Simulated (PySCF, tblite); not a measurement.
# C6H4F3N: protonation, NMR shifts, electronic excitations, part 2 of 3

tblite 0.8.0 and PySCF 2.14.0. Atoms count from 0. The steps go on from the part before.

## Step 9: Single point (C6H5F3N+): wB97X-D3(BJ)/def2-TZVP

Geometry: PBE0-D3(BJ)/def2-SVP.

Job settings and geometry (Å):

```
{"job": {"kind": "sp", "xc": "wB97X", "basis": "def2-TZVP", "d3": "d3bj", "grid": 2}, "charge": 1, "multiplicity": 1}
F      2.559250     0.886542     0.422791
C      1.967836    -0.078368    -0.264378
F      2.449784    -1.248450     0.121050
F      2.226690     0.092582    -1.552537
C      0.460180    -0.022860    -0.051831
C     -0.178889     1.217209     0.023737
C     -1.552621     1.249833     0.167908
N     -2.236851     0.094052     0.236268
C     -1.654458    -1.115568     0.176768
C     -0.281976    -1.201811     0.032263
H      0.386527     2.149848    -0.023580
H     -2.129380     2.174386     0.232086
H     -2.307887    -1.987186     0.247416
H      0.203318    -2.178373    -0.010359
H     -3.251367     0.137976     0.341399
```

What it wrote:

```text
coarse grid: 13936 points
cycle   1  E = -585.8611014771  dE =  2.770e+00  |g| = 1.045e+00  |ddm| = 3.366e+00
cycle   2  E = -585.8926015717  dE = -3.150e-02  |g| = 1.128e+00  |ddm| = 1.375e+00
cycle   3  E = -586.0746048136  dE = -1.820e-01  |g| = 7.516e-02  |ddm| = 5.457e-01
cycle   4  E = -586.0755593177  dE = -9.545e-04  |g| = 3.340e-02  |ddm| = 9.778e-02
cycle   5  E = -586.0757870174  dE = -2.277e-04  |g| = 1.209e-02  |ddm| = 4.051e-02
cycle   6  E = -586.0758194770  dE = -3.246e-05  |g| = 2.893e-03  |ddm| = 1.218e-02
cycle   7  E = -586.0758218435  dE = -2.367e-06  |g| = 9.534e-04  |ddm| = 4.448e-03
final grid: 139912 points
cycle   8  E = -586.0628042826  dE = -9.998e-05  |g| = 7.867e-03  |ddm| = 6.610e-02
cycle   9  E = -586.0628051778  dE = -8.951e-07  |g| = 7.403e-03  |ddm| = 8.775e-03
cycle  10  E = -586.0628121527  dE = -6.975e-06  |g| = 6.766e-04  |ddm| = 3.529e-03
cycle  11  E = -586.0628122446  dE = -9.195e-08  |g| = 2.973e-04  |ddm| = 7.909e-04
cycle  12  E = -586.0628122668  dE = -2.218e-08  |g| = 7.446e-05  |ddm| = 3.835e-04
cycle  13  E = -586.0628122690  dE = -2.246e-09  |g| = 3.610e-05  |ddm| = 8.501e-05
converged SCF energy = -586.0628122690
```

Run time: 39 s. Hardware: 1 thread of Arm Neoverse V1, shared host; peak memory 1.5 GiB.

## Step 10: Single point (C₆H₄F₃N): wB97X-D3(BJ)/def2-TZVP in acetone

Geometry: PBE0-D3(BJ)/def2-SVP.

Job settings and geometry (Å):

```
{"job": {"kind": "sp", "xc": "wB97X", "basis": "def2-TZVP", "d3": "d3bj", "grid": 2, "solvent": "acetone"}, "charge": 0, "multiplicity": 1}
F      2.572080     0.708364     0.707667
C      1.971445    -0.061267    -0.203504
F      2.458004    -1.296671    -0.081123
F      2.330778     0.395967    -1.406537
C      0.474639    -0.028064    -0.039999
C     -0.184391     1.197664     0.046580
C     -1.571511     1.189580     0.174568
N     -2.297020     0.074706     0.221070
C     -1.657986    -1.087170     0.138920
C     -0.273095    -1.199830     0.006811
H      0.367671     2.139030     0.018447
H     -2.120965     2.134944     0.244983
H     -2.276803    -1.990526     0.180982
H      0.208900    -2.176435    -0.053267
```

What it wrote:

```text
final grid: 134544 points
cycle   1  E = -585.7127710097  dE = -7.312e-04  |g| = 2.192e-02  |ddm| = 2.329e-01
cycle   2  E = -585.7128221588  dE = -5.115e-05  |g| = 2.187e-02  |ddm| = 1.042e-01
cycle   3  E = -585.7129208319  dE = -9.867e-05  |g| = 2.790e-03  |ddm| = 1.526e-02
cycle   4  E = -585.7129259926  dE = -5.161e-06  |g| = 1.078e-03  |ddm| = 2.736e-02
cycle   5  E = -585.7129264419  dE = -4.494e-07  |g| = 2.656e-04  |ddm| = 6.801e-03
cycle   6  E = -585.7129264714  dE = -2.947e-08  |g| = 8.551e-05  |ddm| = 1.901e-03
cycle   7  E = -585.7129264744  dE = -2.962e-09  |g| = 4.318e-05  |ddm| = 6.138e-04
converged SCF energy = -585.7129264744
```

Run time: 30 s. Hardware: 1 thread of Arm Neoverse V1, shared host; peak memory 1.7 GiB.

## Step 11: Single point (C6H5F3N+): wB97X-D3(BJ)/def2-TZVP in acetone

Geometry: PBE0-D3(BJ)/def2-SVP.

Job settings and geometry (Å):

```
{"job": {"kind": "sp", "xc": "wB97X", "basis": "def2-TZVP", "d3": "d3bj", "grid": 2, "solvent": "acetone"}, "charge": 1, "multiplicity": 1}
F      2.559250     0.886542     0.422791
C      1.967836    -0.078368    -0.264378
F      2.449784    -1.248450     0.121050
F      2.226690     0.092582    -1.552537
C      0.460180    -0.022860    -0.051831
C     -0.178889     1.217209     0.023737
C     -1.552621     1.249833     0.167908
N     -2.236851     0.094052     0.236268
C     -1.654458    -1.115568     0.176768
C     -0.281976    -1.201811     0.032263
H      0.386527     2.149848    -0.023580
H     -2.129380     2.174386     0.232086
H     -2.307887    -1.987186     0.247416
H      0.203318    -2.178373    -0.010359
H     -3.251367     0.137976     0.341399
```

What it wrote:

```text
final grid: 139912 points
cycle   1  E = -586.1571853612  dE = -2.473e-03  |g| = 3.236e-02  |ddm| = 3.645e-01
cycle   2  E = -586.1573890033  dE = -2.036e-04  |g| = 2.529e-02  |ddm| = 9.266e-02
cycle   3  E = -586.1575305610  dE = -1.416e-04  |g| = 5.900e-03  |ddm| = 1.804e-02
cycle   4  E = -586.1575451098  dE = -1.455e-05  |g| = 1.869e-03  |ddm| = 1.650e-02
cycle   5  E = -586.1575462221  dE = -1.112e-06  |g| = 7.244e-04  |ddm| = 3.095e-03
cycle   6  E = -586.1575463793  dE = -1.572e-07  |g| = 1.747e-04  |ddm| = 9.065e-04
cycle   7  E = -586.1575463994  dE = -2.007e-08  |g| = 8.822e-05  |ddm| = 5.973e-04
cycle   8  E = -586.1575464022  dE = -2.821e-09  |g| = 2.416e-05  |ddm| = 1.540e-04
converged SCF energy = -586.1575464022
```

Run time: 35 s. Hardware: 1 thread of Arm Neoverse V1, shared host; peak memory 1.7 GiB.

## Step 12: Single point (C6H4F3N): wB97X-D3(BJ)/def2-TZVP in tetrahydrofuran

Geometry: PBE0-D3(BJ)/def2-SVP.

Job settings and geometry (Å):

```
{"job": {"kind": "sp", "xc": "wB97X", "basis": "def2-TZVP", "d3": "d3bj", "grid": 2, "solvent": "tetrahydrofuran"}, "charge": 0, "multiplicity": 1}
F      2.572080     0.708364     0.707667
C      1.971445    -0.061267    -0.203504
F      2.458004    -1.296671    -0.081123
F      2.330778     0.395967    -1.406537
C      0.474639    -0.028064    -0.039999
C     -0.184391     1.197664     0.046580
C     -1.571511     1.189580     0.174568
N     -2.297020     0.074706     0.221070
C     -1.657986    -1.087170     0.138920
C     -0.273095    -1.199830     0.006811
H      0.367671     2.139030     0.018447
H     -2.120965     2.134944     0.244983
H     -2.276803    -1.990526     0.180982
H      0.208900    -2.176435    -0.053267
```

What it wrote:

```text
final grid: 134544 points
cycle   1  E = -585.7118016798  dE = -5.443e-04  |g| = 1.923e-02  |ddm| = 2.027e-01
cycle   2  E = -585.7118338247  dE = -3.214e-05  |g| = 1.961e-02  |ddm| = 8.651e-02
cycle   3  E = -585.7119128178  dE = -7.899e-05  |g| = 2.264e-03  |ddm| = 1.343e-02
cycle   4  E = -585.7119161330  dE = -3.315e-06  |g| = 9.216e-04  |ddm| = 2.111e-02
cycle   5  E = -585.7119164581  dE = -3.251e-07  |g| = 2.324e-04  |ddm| = 5.571e-03
cycle   6  E = -585.7119164797  dE = -2.161e-08  |g| = 7.472e-05  |ddm| = 1.564e-03
cycle   7  E = -585.7119164819  dE = -2.135e-09  |g| = 3.660e-05  |ddm| = 4.914e-04
converged SCF energy = -585.7119164819
```

Run time: 31 s. Hardware: 1 thread of Arm Neoverse V1, shared host; peak memory 1.7 GiB.

## Step 13: Single point (C6H5F3N+): wB97X-D3(BJ)/def2-TZVP in tetrahydrofuran

Geometry: PBE0-D3(BJ)/def2-SVP.

Job settings and geometry (Å):

```
{"job": {"kind": "sp", "xc": "wB97X", "basis": "def2-TZVP", "d3": "d3bj", "grid": 2, "solvent": "tetrahydrofuran"}, "charge": 1, "multiplicity": 1}
F      2.559250     0.886542     0.422791
C      1.967836    -0.078368    -0.264378
F      2.449784    -1.248450     0.121050
F      2.226690     0.092582    -1.552537
C      0.460180    -0.022860    -0.051831
C     -0.178889     1.217209     0.023737
C     -1.552621     1.249833     0.167908
N     -2.236851     0.094052     0.236268
C     -1.654458    -1.115568     0.176768
C     -0.281976    -1.201811     0.032263
H      0.386527     2.149848    -0.023580
H     -2.129380     2.174386     0.232086
H     -2.307887    -1.987186     0.247416
H      0.203318    -2.178373    -0.010359
H     -3.251367     0.137976     0.341399
```

What it wrote:

```text
final grid: 139912 points
cycle   1  E = -586.1481676444  dE = -1.931e-03  |g| = 2.902e-02  |ddm| = 3.238e-01
cycle   2  E = -586.1483097947  dE = -1.422e-04  |g| = 2.340e-02  |ddm| = 7.857e-02
cycle   3  E = -586.1484299948  dE = -1.202e-04  |g| = 4.942e-03  |ddm| = 1.603e-02
cycle   4  E = -586.1484397464  dE = -9.752e-06  |g| = 1.679e-03  |ddm| = 1.273e-02
cycle   5  E = -586.1484406131  dE = -8.667e-07  |g| = 6.496e-04  |ddm| = 2.683e-03
cycle   6  E = -586.1484407386  dE = -1.254e-07  |g| = 1.573e-04  |ddm| = 8.122e-04
cycle   7  E = -586.1484407548  dE = -1.619e-08  |g| = 8.122e-05  |ddm| = 5.178e-04
cycle   8  E = -586.1484407573  dE = -2.564e-09  |g| = 2.246e-05  |ddm| = 1.483e-04
converged SCF energy = -586.1484407573
```

It took 36 s on 1 thread of Arm Neoverse V1, shared host; peak memory 1.7 GiB.

## Step 14: Protonation: wB97X-D3(BJ)/def2-TZVP

This step combines the energies above: geometries from PBE0-D3(BJ)/def2-SVP, zero-point and thermal terms from GFN2-xTB.

Job settings and geometry (Å):

```
{"job": {"kind": "pa", "geom": {"xc": "PBE0", "basis": "def2-SVP", "d3": "d3bj", "grid": 1}, "level": {"xc": "wB97X", "basis": "def2-TZVP", "d3": "d3bj", "solvents": ["acetone", "tetrahydrofuran"]}}, "charge": 0, "multiplicity": 1}
F      2.572080     0.708364     0.707667
C      1.971445    -0.061267    -0.203504
F      2.458004    -1.296671    -0.081123
F      2.330778     0.395967    -1.406537
C      0.474639    -0.028064    -0.039999
C     -0.184391     1.197664     0.046580
C     -1.571511     1.189580     0.174568
N     -2.297020     0.074706     0.221070
C     -1.657986    -1.087170     0.138920
C     -0.273095    -1.199830     0.006811
H      0.367671     2.139030     0.018447
H     -2.120965     2.134944     0.244983
H     -2.276803    -1.990526     0.180982
H      0.208900    -2.176435    -0.053267
```

Output (the driver's rows laid out field by field):

```text
protonation site by site, wB97X-D3(BJ)/def2-TZVP // PBE0-D3(BJ)/def2-SVP

row 1
  formula                 C6H5F3N
  charge                  1
  multiplicity            1
  smiles                  FC(F)(F)c1cc[nH+]cc1
  kept                    yes
  pieces                  1
  point_group             C1
  atom                    7
  element                 N
  electronic              937.32
  enthalpy                911.25
  free_energy             879.24
  solution                acetone 1109.27, tetrahydrofuran 1088.02
  share_gas               1.0
  share_solution          acetone 1.0, tetrahydrofuran 1.0
```

Run time: 6.3 min. Hardware: 1 thread of Arm Neoverse V1, shared host; peak memory 1.7 GiB.

Energy given off on adding a proton (kJ/mol, gas phase, 298 K for the thermal columns):

| site | product | electronic | enthalpy | free energy |
| --- | --- | --- | --- | --- |
| N7 | FC(F)(F)c1cc[nH+]cc1 | 937.3 | 911.2 | 879.2 |

Free energies in a continuum (kJ/mol, same sign; the bare proton is left unsolvated, so these are no solution acidities or basicities): acetone: N7 1109.3; tetrahydrofuran: N7 1088.0.

## Step 15: NMR shifts: GIAO PBE0/pcSseg-1

The job, as its differences from that of step 14:

```diff
@@ -1,2 +1,2 @@
-{"job": {"kind": "pa", "geom": {"xc": "PBE0", "basis": "def2-SVP", "d3": "d3bj", "grid": 1}, "level": {"xc": "wB97X", "basis": "def2-TZVP", "d3": "d3bj", "solvents": ["acetone", "tetrahydrofuran"]}}, "charge": 0, "multiplicity": 1}
+{"job": {"kind": "nmr", "xc": "PBE0", "basis": "pcSseg-1", "pop": false}, "charge": 0, "multiplicity": 1}
 F      2.572080     0.708364     0.707667
```

Method: GIAO PBE0/pcSseg-1 NMR shielding, non-relativistic, gas phase.

What it wrote:

```text
coarse grid: 13320 points
cycle   1  E = -584.4481114839  dE =  1.892e+00  |g| = 8.914e-01  |ddm| = 3.721e+00
cycle   2  E = -584.3015509412  dE =  1.466e-01  |g| = 1.339e+00  |ddm| = 1.359e+00
cycle   3  E = -584.5840694705  dE = -2.825e-01  |g| = 1.099e-01  |ddm| = 8.616e-01
cycle   4  E = -584.5854833546  dE = -1.414e-03  |g| = 7.963e-02  |ddm| = 1.653e-01
cycle   5  E = -584.5871094554  dE = -1.626e-03  |g| = 1.391e-02  |ddm| = 9.379e-02
cycle   6  E = -584.5871480955  dE = -3.864e-05  |g| = 4.440e-03  |ddm| = 1.724e-02
cycle   7  E = -584.5871519101  dE = -3.815e-06  |g| = 1.002e-03  |ddm| = 3.796e-03
final grid: 134544 points
cycle   8  E = -584.6629199741  dE = -5.263e-05  |g| = 6.831e-03  |ddm| = 4.472e-02
cycle   9  E = -584.6629157797  dE =  4.194e-06  |g| = 8.697e-03  |ddm| = 1.462e-02
cycle  10  E = -584.6629305685  dE = -1.479e-05  |g| = 1.101e-03  |ddm| = 7.499e-03
cycle  11  E = -584.6629307931  dE = -2.247e-07  |g| = 3.774e-04  |ddm| = 1.225e-03
cycle  12  E = -584.6629308193  dE = -2.618e-08  |g| = 1.599e-04  |ddm| = 4.832e-04
cycle  13  E = -584.6629308243  dE = -4.976e-09  |g| = 4.526e-05  |ddm| = 1.729e-04
cycle  14  E = -584.6629308248  dE = -4.975e-10  |g| = 1.056e-05  |ddm| = 5.158e-05
converged SCF energy = -584.6629308248

GIAO shielding tensors (ppm)
atom      isotropic    diamagn.    paramagn.     s11        s22        s33       span
  0 F      251.375     473.411    -222.036    179.338    239.104    335.684    156.347
  1 C       56.128     240.629    -184.501     49.315     53.948     65.121     15.806
  2 F      273.195     473.146    -199.951    195.910    274.782    348.893    152.983
  3 F      241.874     473.198    -231.323    165.367    236.269    323.988    158.621
  4 C       39.881     265.905    -226.024    -59.867     18.460    161.050    220.917
  5 C       58.955     253.335    -194.381    -48.671     47.625    177.909    226.580
  6 C       27.616     250.898    -223.282    -84.103     21.129    145.822    229.925
  7 N     -108.874     330.447    -439.321   -450.223   -182.576    306.176    756.399
  8 C       27.814     250.675    -222.861    -82.232     20.145    145.529    227.761
  9 C       60.700     253.402    -192.702    -46.404     49.546    178.959    225.363
 10 H       23.773      31.396      -7.623     20.245     21.778     29.297      9.052
 11 H       22.236      28.479      -6.243     18.325     21.621     26.760      8.435
 12 H       22.258      28.479      -6.221     18.241     21.791     26.742      8.501
 13 H       23.726      31.990      -8.264     19.840     22.036     29.303      9.463
```

Wall time 25 s (1 thread of Arm Neoverse V1, shared host); peak memory 1.4 GiB.

Shifts follow as δ = σ(reference) − σ, with reference shieldings (ppm) from runs at the same level and on the same kind of geometry: ¹H TMS 31.27, ¹³C TMS 184.4, ¹⁹F CFCl3 177.2, ¹⁵N NH3 265.7. The references are single molecules in the gas phase, so shifts against H2O, NH3, PH3, H3PO4 or CFCl3 are not on the usual liquid scales and can be off by tens of ppm. Atoms listed in one row are averaged.

| atoms | environment | σ (ppm) | δ (ppm) | δ scaled to CDCl3 |
| --- | --- | --- | --- | --- |
| C6, C8 | aromatic CH next to a ring nitrogen | 27.7 | 156.7 | 151.6 |
| C4 | substituted aromatic carbon | 39.9 | 144.5 | 139.8 |
| C1 | CF3 carbon | 56.1 | 128.3 | 124.1 |
| C5, C9 | aromatic CH | 59.8 | 124.6 | 120.5 |
| H11, H12 | hydrogen on an aromatic CH next to a ring nitrogen | 22.25 | 9.02 | 8.76 |
| H10, H13 | hydrogen on an aromatic CH | 23.75 | 7.52 | 7.34 |
| F0, F2, F3 | fluorine of a CF3 group | 255.5 | -78.2 | – |
| N7 | pyridine-type ring nitrogen | -108.9 | 374.5 | – |

The scaled column applies a straight-line fit of computed shieldings to shifts measured in CDCl3, and one for carbons that bear F (root-mean-square error 0.21 ppm for H, 2.0 ppm for C).

Ring of atoms C4, C5, C6, N7, C8, C9: NICS(0) -8.1, NICS(1) -11.6, NICS(1)zz -28.8 ppm (means of both faces).

[end of part 2 of 3]
